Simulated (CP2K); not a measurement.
**C2HAlClF (SMILES C#[C][Al]([F])[Cl]): GFN1-xTB**

Aim: the energy difference between two shapes of C2HAlClF at GFN1-xTB, from 2 runs. 

The calculation is run with CP2K 2026.2.

3 further runs of the same task are left out: 1 that didn't finish, 2 set aside as unsound or not needed.

### 1 Starting point

C2HAlClF has 6 atoms, charge 0, and is taken as a singlet. SMILES: `C#[C][Al]([F])[Cl]`. The coordinates come from a PBE0-D4/def2-TZVP relaxation.

Bond lengths: C1–C2 1.208 Å, C2–Al3 1.878 Å, Al3–F4 1.637 Å, Al3–Cl5 2.072 Å, C1–H6 1.067 Å. Angles: C1–C2–Al3 179.1°, C2–Al3–F4 120.0°, C2–Al3–Cl5 121.8°, F4–Al3–Cl5 118.1°, C2–C1–H6 180.0°.

### 2 Energy and gradient at GFN1-xTB

Contents of molecule.inp:

```
&GLOBAL
 PROJECT_NAME molecule
 RUN_TYPE ENERGY_FORCE
 PRINT_LEVEL MEDIUM
&END

&FORCE_EVAL
 METHOD Quickstep
 &DFT
  &QS
   METHOD XTB
   EPS_DEFAULT 1.0E-10
   &XTB
    GFN_TYPE 1
    CHECK_ATOMIC_CHARGES F
   &END
  &END
  &POISSON
   PERIODIC NONE
   POISSON_SOLVER ANALYTIC
  &END
  &SCF
   SCF_GUESS ATOMIC
   EPS_SCF 1.0E-06
   MAX_SCF 40
   &OT
    MINIMIZER DIIS
    PRECONDITIONER FULL_ALL
   &END
   &OUTER_SCF
    EPS_SCF 1.0E-06
    MAX_SCF 10
   &END
  &END
  &PRINT
   &MOMENTS
    PERIODIC F
    REFERENCE COM
    MAX_MOMENT 1
   &END
   &MO_CUBES
    NLUMO 1
    NHOMO -1
    WRITE_CUBE F
   &END
   &HIRSHFELD OFF
   &END
  &END
 &END
 &SUBSYS
  &CELL
   ABC 16.7 18.9 21.5
   PERIODIC NONE
  &END
  &COORD
   UNIT bohr
   C      0.1496663     1.0399163     3.3856333
   C      0.0402512     0.2760890     1.2362588
   Al    -0.1169740    -0.8622820    -2.1215955
   F     -0.8273221    -3.8110107    -2.7251740
   Cl     0.5884607     1.5217964    -5.1455353
   H      0.2456644     1.7147375     5.2832963
  &END
  &TOPOLOGY
   &CENTER_COORDINATES
   &END
  &END
 &END
 &PRINT
  &FORCES ON
  &END
 &END
&END
```

Run with:

```console
$ OMP_NUM_THREADS=1 cp2k.psmp molecule.inp > molecule.out
```

What it wrote, cut to the lines that bear on the results:

```text
CP2K| version string:                                       CP2K version 2026.2
[...]
 GLOBAL| Method name                                                        CP2K
[...]
 GLOBAL| Run type                                                   ENERGY_FORCE
[...]
                             - Atoms:                                          6
[...]
                             - Spherical basis functions:                     32
[...]
 Number of electrons:                                                         26
[...]
     1 OT DIIS     0.15E+00    0.0     0.06654862       -15.4510131321 -1.55E+01
[...]
    12 OT DIIS     0.15E+00    0.0     0.00000047       -15.5151275568 -5.93E-10
  *** SCF run converged in    12 steps ***
[...]
 TB_DIPOLE| Moment [Debye]          0.39913769       1.86226939       1.70285280
 TB_DIPOLE| Derivative [a.u.]       0.00000000       0.00000000       0.00000000
[...]
 ENERGY| Total FORCE_EVAL ( QS ) energy [hartree]            -15.515127556816038
 FORCES| Atomic forces [hartree/bohr]
 FORCES|   Atom     x               y               z               |f|
 FORCES|      1  2.54648568E-04  1.70415063E-03  4.05963176E-03   4.41016840E-03
 FORCES|      2 -4.19191314E-04 -9.56151565E-04  4.97221456E-03   5.08063626E-03
 FORCES|      3  1.13480930E-03  3.24680983E-03 -8.75733433E-03   9.40853180E-03
 FORCES|      4  4.47428121E-04  1.74765493E-03 -3.36222598E-04   1.83508456E-03
 FORCES|      5 -1.31679406E-03 -4.93499409E-03  2.43308614E-03   5.65756320E-03
 FORCES|      6 -1.00900616E-04 -8.07469733E-04 -2.37137553E-03   2.50711193E-03
 FORCES| Sum    -2.24971951E-18 -5.68121938E-17 -1.22298005E-16
 FORCES| Total atomic force                                       1.34868412E-16
[...]
```

Wall time 1.2 s (1 thread of Intel Xeon Platinum 8375C at 2.90GHz (Ice Lake), shared host); peak memory 0.2 GiB.

### 3 The distorted shape at the same level

Contents of gas.inp:

```
&FORCE_EVAL
   METHOD Quickstep
   &DFT
      &QS
         METHOD XTB
         EPS_DEFAULT 1.0E-10
         &XTB
            GFN_TYPE 1
            CHECK_ATOMIC_CHARGES F
         &END XTB
      &END QS
      &POISSON
         PERIODIC NONE
         POISSON_SOLVER ANALYTIC
      &END POISSON
      &SCF
         SCF_GUESS ATOMIC
         EPS_SCF 1.0E-06
         MAX_SCF 40
         &OT
            MINIMIZER DIIS
            PRECONDITIONER FULL_ALL
         &END OT
         &OUTER_SCF
            EPS_SCF 1.0E-06
            MAX_SCF 10
         &END OUTER_SCF
      &END SCF
      &PRINT
         &MOMENTS
            PERIODIC F
            REFERENCE COM
            MAX_MOMENT 1
         &END MOMENTS
         &MO_CUBES
            NLUMO 1
            NHOMO -1
            WRITE_CUBE F
         &END MO_CUBES
         &HIRSHFELD OFF
         &END HIRSHFELD
      &END PRINT
   &END DFT
   &SUBSYS
      &CELL
         ABC 16.8 18.9 21.5
         PERIODIC NONE
      &END CELL
      &COORD
         UNIT bohr
         C      0.1578243     1.0066136     3.4119043
         C      0.0762788     0.2673925     1.2163940
         Al    -0.1100709    -0.8462175    -2.1249328
         F     -0.8375890    -3.8018890    -2.7248944
         Cl     0.6259094     1.4996942    -5.1094037
         H      0.2035122     1.7502851     5.2997048
      &END COORD
      &TOPOLOGY
         &CENTER_COORDINATES
         &END CENTER_COORDINATES
      &END TOPOLOGY
   &END SUBSYS
   &PRINT
      &FORCES ON
      &END FORCES
   &END PRINT
&END FORCE_EVAL

&GLOBAL
   PROJECT_NAME gas
   RUN_TYPE ENERGY_FORCE
   PRINT_LEVEL MEDIUM
&END GLOBAL
```

Run with:

```console
$ OMP_NUM_THREADS=1 cp2k.psmp gas.inp > gas.out
```

What it wrote, cut to the lines that bear on the results:

```text
CP2K| version string:                                       CP2K version 2026.2
[...]
 GLOBAL| Method name                                                        CP2K
[...]
 GLOBAL| Run type                                                   ENERGY_FORCE
[...]
                             - Atoms:                                          6
[...]
                             - Spherical basis functions:                     32
[...]
 Number of electrons:                                                         26
[...]
     1 OT DIIS     0.15E+00    0.0     0.06569331       -15.4506604148 -1.55E+01
[...]
    12 OT DIIS     0.15E+00    0.0     0.00000042       -15.5142742828 -5.18E-10
  *** SCF run converged in    12 steps ***
[...]
 TB_DIPOLE| Moment [Debye]          0.40448142       1.94690017       1.64093076
 TB_DIPOLE| Derivative [a.u.]       0.00000000       0.00000000       0.00000000
[...]
 ENERGY| Total FORCE_EVAL ( QS ) energy [hartree]            -15.514274282853272
 FORCES| Atomic forces [hartree/bohr]
 FORCES|   Atom     x               y               z               |f|
 FORCES|      1 -1.68719671E-03 -5.82178684E-03 -2.55446332E-02   2.62539163E-02
 FORCES|      2  7.01538495E-04  1.09226211E-02  4.24354587E-02   4.38242395E-02
 FORCES|      3 -1.39808874E-04 -4.42995943E-03 -6.23238747E-03   7.64766243E-03
 FORCES|      4  6.64901521E-04  3.23857169E-03 -3.69656332E-05   3.30632833E-03
 FORCES|      5 -4.25110050E-06 -1.62882694E-05 -4.00940433E-03   4.00943967E-03
 FORCES|      6  4.64816664E-04 -3.89315824E-03 -6.61206813E-03   7.68714385E-03
 FORCES| Sum     2.59666420E-17  1.60461922E-17 -1.24032729E-16
 FORCES| Total atomic force                                       1.27733569E-16
[...]
```

Run time: 1.1 s. Hardware: 1 thread of Intel Xeon Platinum 8375C at 2.90GHz (Ice Lake), shared host; peak memory 0.2 GiB.

### 4 What came out

At GFN1-xTB:

| quantity | value |
| --- | --- |
| first shape: total energy | -15.51513 Eh |
| first shape: dipole moment (from atomic charges alone) | 2.55 D |
| first shape: HOMO energy | -12.98 eV |
| first shape: dispersion energy | -4.81 kJ/mol |
| first shape: largest force on an atom | 0.484 eV/Å |
| distorted shape: total energy | -15.51427 Eh |
| distorted shape: dipole moment (from atomic charges alone) | 2.58 D |
| distorted shape: HOMO energy | -12.93 eV |
| distorted shape: dispersion energy | -4.82 kJ/mol |
| distorted shape: largest force on an atom | 2.254 eV/Å |
| energy change with the atoms displaced | 0.023 eV |

With the atoms displaced the energy rises by 0.02 eV (2.2 kJ/mol). The first shape isn't relaxed at this level, so the change isn't measured from a minimum. The largest force (first shape) is 0.48 eV/Å: the shape isn't a stationary point for this species at this level. The dipole (first shape) comes from point charges on the atoms alone, without atomic dipoles, so it is partial. The dipole (distorted shape) comes from point charges on the atoms alone, without atomic dipoles, so it is partial.
